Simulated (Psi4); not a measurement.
# triplet BrRb: levels of theory compared

We compute a comparison of 3 runs (UHSE06/def2-TZVP, UTPSSh/def2-TZVP, UMP3/def2-TZVP) of triplet BrRb. 

Program for the calculation: Psi4 1.11.

### 1 The molecule

The species is BrRb (2 atoms), typed as a triplet with charge 0. As SMILES of the parent species, `[Br][Rb]`. The bond length is the one measured for the parent species. That shape belongs to the parent species and isn't relaxed for this state.

Bond lengths: Br1–Rb2 2.945 Å.

### 2 Energy and gradient at UHSE06/def2-TZVP (core potential) (run 1)

Input file job.inp:

```
memory 1600 mb

molecule {
  0 3
  Br
  Rb 1 2.944744
  units angstrom
  symmetry c1
}

set basis def2-TZVP
set reference uks
set puream true
set e_convergence 1e-09
set d_convergence 1e-08
set scf_type pk
set dft_radial_points 99
set dft_spherical_points 590
set maxiter 200

e_tot, wfn = gradient("hse06", return_wfn=True)
oeprop(wfn, "LOWDIN_CHARGES", "MULLIKEN_CHARGES", "QUADRUPOLE")
print_variables()
```

Launch:

```console
$ psi4 job.inp job.out -n 1
```

job.out:

```text
Psi4 1.11 release

gradient() will perform analytic gradient computation.

   => Loading Basis Set <=

    Name: DEF2-TZVP
    Role: ORBITAL
    Keyword: BASIS

    !!!  WARNING: ECP capability is in beta. Please check occupations closely.  !!!

         ---------------------------------------------------------
                                   SCF
                              UKS Reference
                        1 Threads,   1525 MiB Core
         ---------------------------------------------------------

  ==> Geometry <==

[... 154 lines left out ...]
   @UKS iter SAD: -2595.91795329711567   -2.59592e+03   0.00000e+00
[... 10 lines left out ...]
   @UKS iter  11: -2597.85817439325456    7.96354e-09   1.06109e-08 DIIS
[... 18 lines left out ...]
   @S   Observed:                1.000000000E+00
[... 81 lines left out ...]
 Dipole Y            :          0.0000009            0.0000000            0.0000009
[... 179 lines left out ...]
  "SCF DIPOLE"                  =>       0.000000145821 ... -0.697070861353 1 by 3
[... 3 lines left out ...]
    Psi4 run time: 0:00:14.92
```

Wall time 16 s (1 thread of AMD EPYC 9R45 (Zen 5), shared host); peak memory 0.56 GiB.

### 3 Energy and gradient at UTPSSh/def2-TZVP (core potential) (run 2)

Input file brrb.json:

```json
{
  "schema_name": "qcschema_input",
  "schema_version": 1,
  "molecule": {
    "schema_name": "qcschema_molecule",
    "schema_version": 2,
    "symbols": ["Br", "Rb"],
    "geometry": [0.0, 0.0, 0.0, 0.0, 0.0, 5.56475967],
    "molecular_charge": 0,
    "molecular_multiplicity": 3,
    "fix_symmetry": "c1"
  },
  "driver": "gradient",
  "model": {
    "method": "tpssh",
    "basis": "def2-TZVP"
  },
  "keywords": {
    "reference": "uks",
    "puream": true,
    "e_convergence": 1e-09,
    "d_convergence": 1e-08,
    "scf_type": "pk",
    "dft_radial_points": 99,
    "dft_spherical_points": 590,
    "maxiter": 200
  }
}
```

Launch:

```console
$ psi4 --qcschema brrb.json -n 1 --memory 1600MB
```

stdout:

```text
Psi4 1.11 release

gradient() will perform analytic gradient computation.

   => Loading Basis Set <=

    Name: DEF2-TZVP
    Role: ORBITAL
    Keyword: BASIS

    !!!  WARNING: ECP capability is in beta. Please check occupations closely.  !!!

         ---------------------------------------------------------
                                   SCF
                              UKS Reference
                        1 Threads,   1525 MiB Core
         ---------------------------------------------------------

  ==> Geometry <==

[... 149 lines left out ...]
   @UKS iter   2: -2597.83168154707391   -5.79635e-02   1.73389e-02 ADIIS/DIIS
[... 6 lines left out ...]
   @UKS iter   9: -2598.08674168236303   -1.25060e-08   1.72322e-07 DIIS
[... 14 lines left out ...]
   @S   Expected:                1.000000000E+00
[... 54 lines left out ...]
    DFT Exchange-Correlation Energy =     -85.6060870810511574
[... 126 lines left out ...]
    Weights Tolerance      =       1.00E-15
[... 1 line left out ...]
  -Total Gradient:
     Atom            X                  Y                   Z
    ------   -----------------  -----------------  -----------------
       1        0.000000000872    -0.000000000148     0.033751416548
       2       -0.000000000883     0.000000000146    -0.033830439223

	total time  =          3 seconds =       0.05 minutes

    Psi4 run time: 0:00:13.17
```

The result, in JSON:

```text
{
 "driver": "gradient",
 "model": {
  "method": "tpssh",
  "basis": "def2-TZVP"
 },
 "success": true,
 "return_result": [8.716906274274001e-10, -1.475272048453145e-10, 0.033751416547693015, -8.825671307989126e-10, 1.4619857062455736e-10, -0.033830439223160404],
 "properties": {
  "calcinfo_nbasis": 81,
  "calcinfo_nmo": 81,
  "calcinfo_nalpha": 23,
  "calcinfo_nbeta": 21,
  "calcinfo_natom": 2,
  "nuclear_repulsion_energy": 56.60621818012852,
  "return_energy": -2598.086741684635,
  "return_gradient": [8.716906274274001e-10, -1.475272048453145e-10, 0.033751416547693015, -8.825671307989126e-10, 1.4619857062455736e-10, -0.033830439223160404],
  "scf_one_electron_energy": -3732.392033192382,
  "scf_two_electron_energy": 1163.3051604086695,
  "scf_xc_energy": -85.60608708105116,
  "scf_dipole_moment": [6.969989108864672e-07, -1.1578696467675821e-07, -0.8011453832984614],
  "scf_total_energy": -2598.086741684635,
  "scf_total_gradient": [8.716906274274001e-10, -1.475272048453145e-10, 0.033751416547693015, -8.825671307989126e-10, 1.4619857062455736e-10, -0.033830439223160404],
  "scf_iterations": 11
 }
}
```

Run time: 14 s. Hardware: 1 thread of AMD EPYC 9R45 (Zen 5), shared host; peak memory 0.83 GiB.

### 4 The energy at UMP3/def2-TZVP (core potential) (run 3)

Input file job.inp:

```
memory 1.6 GB

molecule m {
  0 3
  Br     0.000000     0.000000     0.000000
  Rb     0.000000     0.000000     2.944744
  units angstrom
  symmetry c1
  no_reorient
  no_com
}

set globals {
  basis def2-TZVP
  reference uhf
  puream true
  e_convergence 1e-09
  d_convergence 1e-08
  scf_type pk
  num_frozen_docc 9
  maxiter 200
  mp_type conv
}

energy('mp3')
```

Launch:

```console
$ psi4 -i job.inp -o job.out -n 1
```

job.out:

```text
Psi4 1.11 release

   => Loading Basis Set <=

    Name: DEF2-TZVP
    Role: ORBITAL
    Keyword: BASIS

    !!!  WARNING: ECP capability is in beta. Please check occupations closely.  !!!

         ---------------------------------------------------------
                                   SCF
                              UHF Reference
                        1 Threads,   1525 MiB Core
         ---------------------------------------------------------

  ==> Geometry <==

    Molecular point group: c1
    Full point group: C_inf_v

[... 95 lines left out ...]
   @UHF iter   3: -2596.17549804863393   -3.69220e-02   3.48924e-04 DIIS/ADIIS
[... 10 lines left out ...]
  Energy and wave function converged.
[... 61 lines left out ...]
    Total Energy =                      -2596.1762314684783632
[... 148 lines left out ...]
  PCG_CONVERGENCE               => (empty)
[... 87 lines left out ...]
	MP3 Total Energy (a.u.)            : -2596.50957704654002
[... 2 lines left out ...]
	total time  =          4 seconds =       0.07 minutes

    Psi4 run time: 0:00:05.86
```

Run time: 6.6 s. Hardware: 1 thread of AMD EPYC 9R45 (Zen 5), shared host; peak memory 0.45 GiB.

### 5 The series

| run | level | task | frozen core orbitals | mp type | energy (Eh) | dipole moment (D) | HOMO energy (eV) | ⟨S²⟩ | wall time |
| --- | --- | --- | --- | --- | --- | --- | --- | --- | --- |
| 1 | UHSE06/def2-TZVP (core potential) | gradient | 0 | – | -2597.858174 | 1.77 | -2.35 | 2.003 | 16 s |
| 2 | UTPSSh/def2-TZVP (core potential) | gradient | 0 | – | -2598.086742 | 2.04 | -2.32 | 2.003 | 14 s |
| 3 | UMP3/def2-TZVP (core potential) | energy | 9 | conv | -2596.509577 | – | -3.51 | 2.009 | 6.6 s |

### 6 What came out

```
                                                         quantity           value
                                              run 3: total energy  -2596.50958 Eh
run 3: HOMO energy (Hartree–Fock orbitals) (highest over α and β)        -3.51 eV
 run 3: LUMO energy (Hartree–Fock orbitals) (lowest over α and β)        -2.43 eV
               run 3: correlation energy (9 core orbitals frozen)      -333.3 mEh
                                                      run 3: ⟨S²⟩           2.009
```

In words: Totals of different functionals can't be ranked against each other. All runs together took 36 s, the longest 16 s.
